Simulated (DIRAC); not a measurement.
# M05/dyall-v2z (DC-SSSS, screen 1e-14, speed of light 200 a.u., uncontracted yes) run of SiBr+

Wanted: the energy of SiBr+. 

The calculation is run with DIRAC 26.1 (patched).

### 1 The system as given

SiBr+: 2 atoms, total charge +1, spin state singlet. The shape was relaxed beforehand at PBE0/X2C-1eSO.

Bond lengths: Si1–Br2 2.129 Å.

### 2 The energy at M05/dyall-v2z (DC-SSSS, screen 1e-14, speed of light 200 a.u., uncontracted yes)

mol.xyz

```xyz
2
geometry
Si      0.00000000      0.00000000      0.00000000
Br      0.00000000      0.00000000      2.12898927
```

job.inp

```
**DIRAC
.TITLE
 M05 on BrSi
.WAVE FUNCTION
.PROPERTIES
**GENERAL
.CVALUE
 200.0000
**HAMILTONIAN
.DOSSSS
.DFTAUTO
M05
**INTEGRALS
*READIN
.UNCONTRACT
*TWOINT
.SCREEN
 1.0E-14
**WAVE FUNCTION
.SCF
*SCF
.CLOSED SHELL
 48
.DAMPFC
 0.50
**PROPERTIES
.DIPOLE
**MOLECULE
*BASIS
.DEFAULT
dyall.v2z
*CHARGE
.CHARGE
 1
*END OF
```

The run is started by

```bash
$ pam --inp=job.inp --mol=mol.xyz --noarch --mw=163 --aw=368
```

The program printed:

```text
*************************** Hamiltonian defined ***************************
[...]
* Using the automatic differentiation xc functional:
[...]
 * Number of fermion irreps: 1
[...]
It.    1    -1553.046546691      0.00D+00  0.00D+00  0.00D+00               0.13392200s   Atom. scrpot
[...]
It.   13    -2878.795261943     -2.46D-11 -2.16D-07  3.66D-08   DIIS   9    6.99000000s   LL SL SS
[...]
* Convergence after   13 iterations.
[...]
                                   TOTAL ENERGY
                                   ------------
   Charge of molecule : 1
   Electronic energy                        :    -3000.5886579079952
   Other contributions to the total energy
   Nuclear repulsion energy                 :      121.7933959651004
[...]
   Total energy                             :    -2878.7952619428947
[...]
  * Closed shell, f = 1.0000
   -486.9688963848  ( 2)       -66.6317231402  ( 2)       -63.8048211767  ( 2)       -57.4109749249  ( 2)       -56.6085678958  ( 2)
     -9.2264969926  ( 2)        -6.9735919704  ( 2)        -6.8594890754  ( 2)        -5.7151428258  ( 2)        -4.0312144258  ( 2)
     -4.0160842676  ( 2)        -2.9203028528  ( 2)        -2.9015573243  ( 2)        -1.0814134775  ( 2)        -0.7504180112  ( 2)
     -0.5883875687  ( 2)        -0.5716636643  ( 2)
[...]
  * Closed shell, f = 1.0000
    -56.6077956358  ( 2)        -6.8560172368  ( 2)        -4.0216208585  ( 2)        -2.9163307122  ( 2)        -2.8994721360  ( 2)
     -0.5828342648  ( 2)
  * Virtual eigenvalues, f = 0.0000
     -0.3380224221  ( 2)         0.0399203879  ( 2)         0.0945563985  ( 2)         0.0973162451  ( 2)         0.3617724952  ( 2)
[...]
  * Closed shell, f = 1.0000
     -2.8962589780  ( 2)
  * Virtual eigenvalues, f = 0.0000
      0.0972182891  ( 2)         0.3670814837  ( 2)         3.5088692722  ( 2)        14.2506068971  ( 2)        47.3520634052  ( 2)
    154.7157541846  ( 2)       582.0905558493  ( 2)
[...]
* HOMO - LUMO gap:
    E(LUMO) :    -0.33910944 au (symmetry E1 )
  - E(HOMO) :    -0.57166366 au (symmetry E1 )
  ------------------------------------------
    gap     :     0.23255422 au
[...]
* Dipole moment:
          Electronic               Nuclear                  Total
          contribution             contribution             contribution
----------------------------------------------------------------------------
x         0.00000000 Debye         0.00000000 Debye         0.00000000 Debye
y         0.00000000 Debye         0.00000000 Debye         0.00000000 Debye
z         7.03272100 Debye       -12.02147503 Debye        -4.98875404 Debye
----------------------------------------------------------------------------
[...]
```

Run time: 92 s. Hardware: 1 thread of Arm Neoverse V1, shared host; peak memory 0.12 GiB.

### 3 Results

At M05/dyall-v2z (DC-SSSS, screen 1e-14, speed of light 200 a.u., uncontracted yes):

```
     quantity           value
 total energy  -2878.79526 Eh
  HOMO energy       -15.56 eV
  LUMO energy        -9.23 eV
HOMO–LUMO gap         6.33 eV
```
